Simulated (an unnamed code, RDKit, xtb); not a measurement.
**C4H9BO: ranking a sample of isomers**

Which of a sample of isomers of C4H9BO is the most stable in the gas at 298.15 K, and what are its properties? The sample is small against all isomers, and the most stable one of this formula need not be in it.

The funnel: GFN2-xTB relaxations, single points with a density functional, relaxations at B3LYP-D3(BJ)/def2-SVP, harmonic vibrations (at GFN2-xTB), and a last energy at a higher level. All values are calculated.

## (1) Drawing up candidates

Isomers were taken from a list of plausible structures; this is a sample, not all of them. That gives 14 candidates.

| label | SMILES | spin |
| --- | --- | --- |
| c073 | B[C@@H]1CCOC1 | singlet |
| c269 | BO/C=C/CC | singlet |
| c331 | B1CCCCO1 | singlet |
| c372 | BOCC1CC1 | singlet |
| c460 | BOCC(=C)C | singlet |
| c518 | [BH3-][O+]1C=CCC1 | singlet |
| c583 | CB[C@@H]1CCO1 | singlet |
| c603 | COBC1CC1 | singlet |
| c617 | CB(C)CC=O | singlet |
| c818 | C#C[BH2-][O+](C)C | singlet |
| c896 | C=CCBOC | singlet |
| c922 | B1CCCOC1 | singlet |
| c923 | B[C@@H]1CCCO1 | singlet |
| c934 | CB(C)[C@@H]1CO1 | singlet |

Candidates are built by distance geometry, with a force field where one applies, in up to four conformers (letters a to d).

## (2) First filter: tight binding

All 32 starts are relaxed the same way. One of them, c269b (taken from a list of plausible isomers, embedded by distance geometry and UFF), in full:

start.xyz

```xyz
15
c269b
C     -1.703643     0.913151     0.176697
C     -0.782397     0.389590    -0.662352
C      0.275105    -0.525441    -0.151745
C      1.303605     0.248881     0.588990
B     -3.735246     2.427900     0.606113
O     -2.747226     1.733251    -0.321849
H     -4.586629     3.041164     0.110419
H     -3.674316     2.159775     1.727836
H     -1.630003     0.719153     1.234582
H     -0.868327     0.570048    -1.702434
H     -0.101436    -1.272237     0.439754
H      0.770817    -1.009475    -1.064845
H      1.745741     1.096015    -0.052894
H      0.898126     0.765230     1.528468
H      2.165887    -0.396502     0.905635
```

Launch:

```sh
$ xtb start.xyz --gfn 2 --opt
```

Output, cut to the lines that bear on the results:

```text
* xtb version 6.7.1
[...]
          :  # basis functions                  33          :
[...]
          :  # electrons                        34          :
[...]
          :  Hamiltonian                  GFN2-xTB          :
[...]
          :  net charge                          0          :
          :  unpaired electrons                  0          :
[...]
   *** convergence criteria satisfied after 12 iterations ***
[...]
   *** GEOMETRY OPTIMIZATION CONVERGED AFTER 28 ITERATIONS ***
[...]
   *** convergence criteria satisfied after 3 iterations ***
[...]
         ::                     SUMMARY                     ::
         :::::::::::::::::::::::::::::::::::::::::::::::::::::
         :: total energy             -18.471476908367 Eh    ::
         :: gradient norm              0.000256691732 Eh/a0 ::
         :: HOMO-LUMO gap              4.482957718746 eV    ::
         ::.................................................::
         :: SCC energy               -18.723307579874 Eh    ::
         :: -> isotropic ES            0.035106477896 Eh    ::
         :: -> anisotropic ES          0.005622846214 Eh    ::
         :: -> anisotropic XC          0.006795322706 Eh    ::
         :: -> dispersion             -0.007602081664 Eh    ::
         :: repulsion energy           0.251830671507 Eh    ::
         :: add. restraining           0.000000000000 Eh    ::
         :: total charge              -0.000000000000 e     ::
         :::::::::::::::::::::::::::::::::::::::::::::::::::::
[...]
        17        2.0000           -0.3947159             -10.7408 (HOMO)
        18                         -0.2299703              -6.2578 (LUMO)
[...]
     #   Z          covCN         q      C6AA      α(0)
     1   6 C        2.792     0.085    26.097     8.368
     2   6 C        2.890    -0.057    29.412     8.891
     3   6 C        3.805    -0.054    21.536     6.607
     4   6 C        3.754    -0.102    22.506     6.765
     5   5 B        2.690     0.317    16.866     6.896
     6   8 O        1.643    -0.265    18.409     5.792
     7   1 H        0.939    -0.093     5.312     3.603
     8   1 H        0.935    -0.117     6.179     3.887
     9   1 H        0.925     0.028     2.613     2.528
    10   1 H        0.926     0.055     2.254     2.348
    11   1 H        0.924     0.037     2.492     2.469
    12   1 H        0.924     0.046     2.372     2.409
    13   1 H        0.925     0.041     2.435     2.440
    14   1 H        0.925     0.038     2.475     2.460
[...]
     #   Z sym  total        # sym  WBO       # sym  WBO       # sym  WBO
 ---------------------------------------------------------------------------
     1   6 C    3.928 --     2 C    1.853     6 O    1.039     9 H    0.954
     2   6 C    3.988 --     1 C    1.853     3 C    1.030    10 H    0.963
     3   6 C    3.997 --     2 C    1.030     4 C    1.002    11 H    0.976
                            12 H    0.964
     4   6 C    3.993 --     3 C    1.002    14 H    0.989    13 H    0.988
                            15 H    0.986
     5   5 B    3.299 --     6 O    1.289     7 H    0.962     8 H    0.961
     6   8 O    2.431 --     5 B    1.289     1 C    1.039
     7   1 H    0.991 --     5 B    0.962
     8   1 H    0.986 --     5 B    0.961
     9   1 H    0.999 --     1 C    0.954
    10   1 H    0.997 --     2 C    0.963
    11   1 H    0.999 --     3 C    0.976
[...]
molecular dipole:
                 x           y           z       tot (Debye)
 q only:        0.503      -0.382       0.081
   full:        0.575      -0.469       0.118       1.910
molecular quadrupole (traceless):
[...]
          | TOTAL ENERGY              -18.471476908367 Eh   |
          | GRADIENT NORM               0.000256691732 Eh/α |
          | HOMO-LUMO GAP               4.482957718746 eV   |
           -------------------------------------------------
[...]
```

## (3) Distinct minima at GFN2-xTB

32 of the 32 relaxations converged; 4 ended on a minimum already found. 28 distinct structures remain, the lowest 22 here:

| label | start | SMILES after | spin | energy (kcal/mol) |
| --- | --- | --- | --- | --- |
| c331a | drawn | B1CCCCO1 | singlet | 0.0 |
| c269b | drawn | BO/C=C/CC | singlet | 19.2 |
| c269d | drawn | BO/C=C/CC | singlet | 19.7 |
| c269a | drawn | BO/C=C/CC | singlet | 20.5 |
| c372a | drawn | BOCC1CC1 | singlet | 21.3 |
| c372b | drawn | BOCC1CC1 | singlet | 21.6 |
| c460a | drawn | BOCC(=C)C | singlet | 23.5 |
| c603b | drawn | COBC1CC1 | singlet | 26.5 |
| c603c | drawn | COBC1CC1 | singlet | 26.5 |
| c896c | drawn | C=CCBOC | singlet | 33.0 |
| c896a | drawn | C=CCBOC | singlet | 33.0 |
| c896b | drawn | C=CCBOC | singlet | 33.1 |
| c896d | drawn | C=CCBOC | singlet | 33.3 |
| c073b | drawn | B[C@@H]1CCOC1 | singlet | 41.9 |
| c922a | drawn | B1CCCOC1 | singlet | 42.1 |
| c073c | drawn | B[C@@H]1CCOC1 | singlet | 42.5 |
| c923a | drawn | B[C@@H]1CCCO1 | singlet | 42.6 |
| c518a | drawn | [BH3-][O+]1C=CCC1 | singlet | 47.8 |
| c617a | drawn | CB(C)CC=O | singlet | 54.4 |
| c617d | drawn | CB(C)CC=O | singlet | 54.4 |
| c617c | drawn | CB(C)CC=O | singlet | 54.4 |
| c617b | drawn | CB(C)CC=O | singlet | 54.8 |

## (4) Second filter: single points

A choice of the minima (the low ones first, few conformers of a pattern, up to a cap) and the lowest that fell apart get a single point at r2SCAN-D4/def2-SVP on the tight-binding geometry, and one at HF/STO-3G for comparison. The lowest singlets are also tried as triplets at the same geometry (label ending in t). The first, c331a:

input.yaml

```yaml
crystal:
  periodic: [false, false, false]
  atoms:
    - {symbol: C, position_ang: [-2.192342, 1.011441, -0.297039]}
    - {symbol: C, position_ang: [-1.247305, 0.390447, -1.331296]}
    - {symbol: C, position_ang: [-0.369817, -0.656085, -0.647578]}
    - {symbol: C, position_ang: [0.498063, 0.006335, 0.418659]}
    - {symbol: B, position_ang: [-1.445414, 1.266373, 1.090128]}
    - {symbol: O, position_ang: [-0.240133, 0.774503, 1.347840]}
    - {symbol: H, position_ang: [-1.926863, 1.885436, 1.964341]}
    - {symbol: H, position_ang: [-3.030774, 0.330690, -0.122367]}
    - {symbol: H, position_ang: [-2.632375, 1.927043, -0.695506]}
    - {symbol: H, position_ang: [-1.806311, -0.067590, -2.150740]}
    - {symbol: H, position_ang: [-0.608335, 1.167619, -1.758546]}
    - {symbol: H, position_ang: [-1.007327, -1.406399, -0.174235]}
    - {symbol: H, position_ang: [0.277875, -1.157927, -1.368930]}
    - {symbol: H, position_ang: [1.045359, -0.748423, 0.995847]}
    - {symbol: H, position_ang: [1.230150, 0.674037, -0.054496]}
basis:
  gaussian:
    orbitals: def2-SVP
hamiltonian:
  xc: {name: r2SCAN}
  dispersion: d4
scf:
  lower_state_search: off
```

Launch:

```sh
$ dft run input.yaml --threads 2 --pin off --max-ram 4350MiB --events-out events.jsonl --progress --plain --runs-dir runs
```

Output, cut to the lines that bear on the results:

```text
Warning: RAYON_NUM_THREADS=2 ignored (pool sized by the plan → 2); use --threads N
Functional definition: r2SCAN
  name "r2SCAN"
[...]
1451 factors; their error is unknown
[...]
mean field -7010.02326845 eV, -257.6136035511 hartree, gradient 7.4e-6 eV, S^2 0.000000; 0 other end points of the search recorded, 0 dependent functions left out
reference -7010.02327953 eV, -257.6136039584 hartree; 23, 23 occupied and 106, 106 virtual orbitals, 1451 factors
Total energy: -7010.10437507 eV, -257.6165841642 hartree
Checks for a lower state left out: stability, starts, cluster_reference, orbital_swaps, neighbouring_geometries, increment
```

It took 3.3 s on 2 threads of Intel Xeon at 2.70GHz, shared host; peak memory 0.17 GiB.

Relative energies in kcal/mol, each column from its lowest structure that stays in one piece:

| label | SMILES | spin | GFN2-xTB | HF/STO-3G | r2SCAN-D4/def2-SVP |
| --- | --- | --- | --- | --- | --- |
| c331a | B1CCCCO1 | singlet | 0.0 | 0.0 | 0.0 |
| c603c | COBC1CC1 | singlet | 26.5 | 44.4 | 25.2 |
| c603b | COBC1CC1 | singlet | 26.5 | 45.8 | 27.1 |
| c269b | BO/C=C/CC | singlet | 19.2 | 52.2 | 30.4 |
| c460a | BOCC(=C)C | singlet | 23.5 | 56.8 | 31.7 |
| c269d | BO/C=C/CC | singlet | 19.7 | 53.9 | 32.1 |
| c372b | BOCC1CC1 | singlet | 21.6 | 53.8 | 36.4 |
| c372a | BOCC1CC1 | singlet | 21.3 | 53.5 | 36.5 |
| c331at | B1CCCCO1 | triplet | – | – | 126.7 |
| c603ct | COBC1CC1 | triplet | – | – | 156.1 |


## (5) Third filter: density-functional geometries

3 candidates are relaxed at B3LYP-D3(BJ)/def2-SVP (chosen among the lowest in one piece, one conformer a pattern). The first, c331a:

Changes to input.yaml since step 4:

```diff
@@ -1 +1,3 @@
+basis:
+  gaussian: {orbitals: def2-SVP}
 crystal:
@@ -18,9 +20,5 @@
     - {symbol: H, position_ang: [1.230150, 0.674037, -0.054496]}
-basis:
-  gaussian:
-    orbitals: def2-SVP
-hamiltonian:
-  xc: {name: r2SCAN}
-  dispersion: d4
-scf:
-  lower_state_search: off
+magnetization: {spin_polarized: false, initial_magnetization: 0}
+hamiltonian: {xc: {name: B3LYP}, dispersion: d3bj}
+scf: {lower_state_search: off}
+relax: {f_tol: 0.006}
```

Launch:

```sh
$ dft run input.yaml --threads 2 --pin off --max-ram 4350MiB --events-out events.jsonl --progress --plain --runs-dir runs
```

Output, cut to the lines that bear on the results:

```text
Warning: RAYON_NUM_THREADS=2 ignored (pool sized by the plan → 2); use --threads N
[...]
Functional definition: B3LYP
  name "B3LYP"
[...]
1469 factors; integrals over basis functions are off by at most 2.4e-4 eV
[...]
mean field -7014.50768529 eV, -257.7784028302 hartree, gradient 5.5e-6 eV, S^2 0.000000; 0 other end points of the search recorded, 0 dependent functions left out
[...]
reference -7014.50793125 eV, -257.7784118693 hartree; 23, 23 occupied and 106, 106 virtual orbitals, 1469 factors
relax step   1: F+E_penalty+E_count = -7015.06475800 eV  Δ(F+E_penalty+E_count) = +0.000e0 eV  max|allowed force component| = 9.226e-1 eV/Å  Δτ_max = 0.0000 Å  (15 SCF iters, accepted)
[...]
relax step   6: F+E_penalty+E_count = -7015.13781788 eV  Δ(F+E_penalty+E_count) = -3.720e-5 eV  max|allowed force component| = 8.267e-3 eV/Å  Δτ_max = 0.0021 Å  (14 SCF iters, accepted)
[...]
Atom 6 at    -1.981248     1.907902     1.984646 Å, force    -0.000766     0.001265     0.003355 eV/Å
Atom 7 at    -3.045671     0.375435    -0.080370 Å, force    -0.001095     0.000066    -0.001004 eV/Å
Atom 8 at    -2.630518     1.966877    -0.673802 Å, force    -0.001442     0.001965    -0.001705 eV/Å
Atom 9 at    -1.829305    -0.094702    -2.155975 Å, force     0.000248    -0.000006     0.001275 eV/Å
Atom 10 at    -0.622294     1.145853    -1.812751 Å, force    -0.000302    -0.000360    -0.000498 eV/Å
Atom 11 at    -0.971740    -1.449626    -0.201757 Å, force    -0.000946    -0.000378     0.000616 eV/Å
Atom 12 at     0.314948    -1.150665    -1.381676 Å, force    -0.000460    -0.001380    -0.000941 eV/Å
Atom 13 at     1.059071    -0.761254     0.998758 Å, force     0.000643     0.000243    -0.000144 eV/Å
Atom 14 at     1.250851     0.667759    -0.037661 Å, force    -0.000495    -0.000146    -0.000017 eV/Å
Dipole moment:     0.100533    -0.209269    -0.351035 e Å
Checks for a lower state left out: stability, starts, cluster_reference, orbital_swaps, neighbouring_geometries, increment
```

Wall time 35 s (2 threads of Intel Xeon at 2.70GHz, shared host); peak memory 0.32 GiB.

Energy change by step (eV): 0.0000, -0.0653, -0.0726, -0.0729, -0.0730, -0.0731, -0.0731.

After the run. Bond lengths: C1–C2 1.536 Å, C2–C3 1.532 Å, C3–C4 1.524 Å, C1–B5 1.578 Å, C4–O6 1.430 Å, B5–O6 1.351 Å, B5–H7 1.211 Å, C1–H8 1.109 Å, C1–H9 1.104 Å, C2–H10 1.103 Å, C2–H11 1.105 Å, C3–H12 1.105 Å, C3–H13 1.103 Å, C4–H14 1.101 Å, C4–H15 1.105 Å. Some angles: C1–C2–C3 109.9°, C2–C1–B5 113.0°, C2–C3–C4 111.1°, C3–C4–O6 113.6°, C1–B5–O6 121.8°, C4–O6–B5 123.0°, C1–C2–H10 111.8°, C1–C2–H11 109.7°, C3–C2–H10 110.5°, C3–C2–H11 108.7°.

## (6) Ranking at B3LYP-D3(BJ)/def2-SVP

| label | spin | r2SCAN-D4/def2-SVP (kcal/mol) | B3LYP-D3(BJ)/def2-SVP, relaxed (kcal/mol) | time |
| --- | --- | --- | --- | --- |
| c331a | singlet | 0.0 | 0.0 | 35 s |
| c603c | singlet | 25.2 | 26.2 | 27 s |
| c269b | singlet | 30.4 | 26.8 | 46 s |

c331a: Bond lengths: C1–C2 1.536 Å, C2–C3 1.532 Å, C3–C4 1.524 Å, C1–B5 1.578 Å, C4–O6 1.430 Å, B5–O6 1.351 Å, B5–H7 1.211 Å, C1–H8 1.109 Å, C1–H9 1.104 Å, C2–H10 1.103 Å, C2–H11 1.105 Å, C3–H12 1.105 Å, C3–H13 1.103 Å, C4–H14 1.101 Å, C4–H15 1.105 Å. Some angles: C1–C2–C3 109.9°, C2–C1–B5 113.0°, C2–C3–C4 111.1°, C3–C4–O6 113.6°, C1–B5–O6 121.8°, C4–O6–B5 123.0°, C1–C2–H10 111.8°, C1–C2–H11 109.7°, C3–C2–H10 110.5°, C3–C2–H11 108.7°.

c603c: Bond lengths: C2–C3 1.530 Å, C2–C4 1.530 Å, C3–C4 1.487 Å, C2–B5 1.551 Å, C1–O6 1.411 Å, B5–O6 1.353 Å, C1–H7 1.102 Å, C1–H8 1.103 Å, C1–H9 1.102 Å, B5–H10 1.216 Å, C2–H11 1.095 Å, C3–H12 1.094 Å, C3–H13 1.094 Å, C4–H14 1.094 Å, C4–H15 1.094 Å. Some angles: C2–C3–C4 60.9°, C3–C2–C4 58.2°, C3–C2–B5 119.1°, C4–C2–B5 119.0°, C2–C4–C3 60.9°, C2–B5–O6 118.5°, C1–O6–B5 123.9°, C2–C3–H12 117.2°, C2–C3–H13 117.0°, C4–C3–H12 118.6°.

c269b: Bond lengths: C1–C2 1.334 Å, C2–C3 1.500 Å, C3–C4 1.534 Å, C1–O6 1.372 Å, B5–O6 1.349 Å, B5–H7 1.204 Å, B5–H8 1.211 Å, C1–H9 1.097 Å, C2–H10 1.096 Å, C3–H11 1.103 Å, C3–H12 1.106 Å, C4–H13 1.102 Å, C4–H14 1.101 Å, C4–H15 1.101 Å. Some angles: C1–C2–C3 124.0°, C2–C1–O6 121.4°, C2–C3–C4 112.9°, C1–O6–B5 124.0°, C1–C2–H10 117.8°, C3–C2–H10 118.2°, C2–C1–H9 123.5°, O6–C1–H9 115.1°, C2–C3–H11 109.7°, C2–C3–H12 109.1°.

## (7) Harmonic analysis of the finalists

The lowest few in one piece go on as finalists. In this search the thermal terms come from GFN2-xTB at its own nearest minimum. The first, c331a:

start.xyz

```xyz
15
c331a
C     -2.178653     1.031826    -0.299696
C     -1.257144     0.375352    -1.339051
C     -0.352611    -0.655393    -0.656963
C      0.504326    -0.004404     0.421938
B     -1.466846     1.278772     1.086927
O     -0.248716     0.763768     1.363518
H     -1.981248     1.907902     1.984646
H     -3.045671     0.375435    -0.080370
H     -2.630518     1.966877    -0.673802
H     -1.829305    -0.094702    -2.155975
H     -0.622294     1.145853    -1.812751
H     -0.971740    -1.449626    -0.201757
H      0.314948    -1.150665    -1.381676
H      1.059071    -0.761254     0.998758
H      1.250851     0.667759    -0.037661
```

Launch:

```sh
$ xtb start.xyz --gfn 2 --ohess tight
```

Output, cut to the lines that bear on the results:

```text
* xtb version 6.7.1
[...]
          :  # basis functions                  33          :
[...]
          :  # electrons                        34          :
[...]
          :  Hamiltonian                  GFN2-xTB          :
[...]
          :  net charge                          0          :
          :  unpaired electrons                  0          :
[...]
   *** convergence criteria satisfied after 13 iterations ***
[...]
   *** GEOMETRY OPTIMIZATION CONVERGED AFTER 8 ITERATIONS ***
[...]
   *** convergence criteria satisfied after 3 iterations ***
[...]
         ::                     SUMMARY                     ::
         :::::::::::::::::::::::::::::::::::::::::::::::::::::
         :: total energy             -18.502084331479 Eh    ::
         :: gradient norm              0.000103137923 Eh/a0 ::
         :: HOMO-LUMO gap              5.499299969148 eV    ::
         ::.................................................::
         :: SCC energy               -18.720226383564 Eh    ::
         :: -> isotropic ES            0.038399680159 Eh    ::
         :: -> anisotropic ES          0.005481448537 Eh    ::
         :: -> anisotropic XC          0.005301997127 Eh    ::
         :: -> dispersion             -0.008662604209 Eh    ::
         :: repulsion energy           0.218142052086 Eh    ::
         :: add. restraining           0.000000000000 Eh    ::
         :: total charge              -0.000000000000 e     ::
         :::::::::::::::::::::::::::::::::::::::::::::::::::::
[...]
        17        2.0000           -0.3844710             -10.4620 (HOMO)
        18                         -0.1823754              -4.9627 (LUMO)
[...]
molecular dipole:
                 x           y           z       tot (Debye)
 q only:        0.127      -0.252      -0.362
   full:        0.228      -0.389      -0.554       1.814
molecular quadrupole (traceless):
[...]
          | TOTAL ENERGY              -18.502084331479 Eh   |
          | TOTAL ENTHALPY            -18.367348086641 Eh   |
          | TOTAL FREE ENERGY         -18.402939157974 Eh   |
          | GRADIENT NORM               0.000103136219 Eh/α |
[...]
```

## (8) Thermal terms of the finalists

As xtb prints them, at 298.15 K, with its own treatment of low modes:

| label | SMILES | spin | lowest mode (cm⁻¹) | zero-point (kcal/mol) | G − E (kcal/mol) |
| --- | --- | --- | --- | --- | --- |
| c331a | B1CCCCO1 | singlet | 140 | 80.3 | 62.2 |
| c603c | COBC1CC1 | singlet | 67 | 78.2 | 58.5 |
| c269b | BO/C=C/CC | singlet | 56 | 76.9 | 57.1 |

## (9) The final energy

Each finalist gets a single point at CCSD(T)/def2-SVP + MP2/def2-TZVPP - MP2/def2-SVP.

c331a, CCSD(T)/def2-SVP:

input.yaml

```yaml
basis:
  gaussian:
    orbitals: def2-SVP
crystal:
  periodic: [false, false, false]
  atoms:
    - {symbol: C, position_ang: [-2.178653, 1.031826, -0.299696]}
    - {symbol: C, position_ang: [-1.257144, 0.375352, -1.339051]}
    - {symbol: C, position_ang: [-0.352611, -0.655393, -0.656963]}
    - {symbol: C, position_ang: [0.504326, -0.004404, 0.421938]}
    - {symbol: B, position_ang: [-1.466846, 1.278772, 1.086927]}
    - {symbol: O, position_ang: [-0.248716, 0.763768, 1.363518]}
    - {symbol: H, position_ang: [-1.981248, 1.907902, 1.984646]}
    - {symbol: H, position_ang: [-3.045671, 0.375435, -0.080370]}
    - {symbol: H, position_ang: [-2.630518, 1.966877, -0.673802]}
    - {symbol: H, position_ang: [-1.829305, -0.094702, -2.155975]}
    - {symbol: H, position_ang: [-0.622294, 1.145853, -1.812751]}
    - {symbol: H, position_ang: [-0.971740, -1.449626, -0.201757]}
    - {symbol: H, position_ang: [0.314948, -1.150665, -1.381676]}
    - {symbol: H, position_ang: [1.059071, -0.761254, 0.998758]}
    - {symbol: H, position_ang: [1.250851, 0.667759, -0.037661]}
correlation:
  method: ccsd_t
  frozen_orbitals: {H: 0, C: 1, O: 1, B: 1}
```

Launch:

```sh
$ dft run input.yaml --threads 2 --pin off --max-ram 4350MiB --events-out events.jsonl --progress --plain --runs-dir runs
```

Output, cut to the lines that bear on the results:

```text
Warning: RAYON_NUM_THREADS=2 ignored (pool sized by the plan → 2); use --threads N
Functional definition: HF
  name "HF"
[...]
1327 factors; integrals over basis functions are off by at most 1.1e-3 eV
[...]
mean field -6969.37464628 eV, -256.1197942388 hartree, gradient 9.1e-7 eV, S^2 0.000000; 0 other end points of the search recorded, 0 dependent functions left out
6 core orbitals not correlated: weight in the atoms' cores, before any rotation towards them, 1.000 or more for the frozen orbitals, at most 0.000 for the correlated occupied ones
reference -6969.37464628 eV, -256.1197942388 hartree; 17, 17 occupied and 106, 106 virtual orbitals, 1327 factors
second order -22.47187012 eV of doubles, -0.00000000 eV of singles
cycle   1  -23.46479169 eV  change   -9.9e-1 eV  update   1.1e-1
[...]
cycle   9  -24.19449858 eV  change   -1.2e-5 eV  update   1.7e-5
perturbative correction -0.74002302 eV, -0.0271953446 hartree
Total energy: -6994.30916788 eV, -257.0361210065 hartree
```

Run time: 36 s. Hardware: 2 threads of Intel Xeon at 2.70GHz, shared host; peak memory 0.93 GiB.

(Part 1 of 2 ends here.)
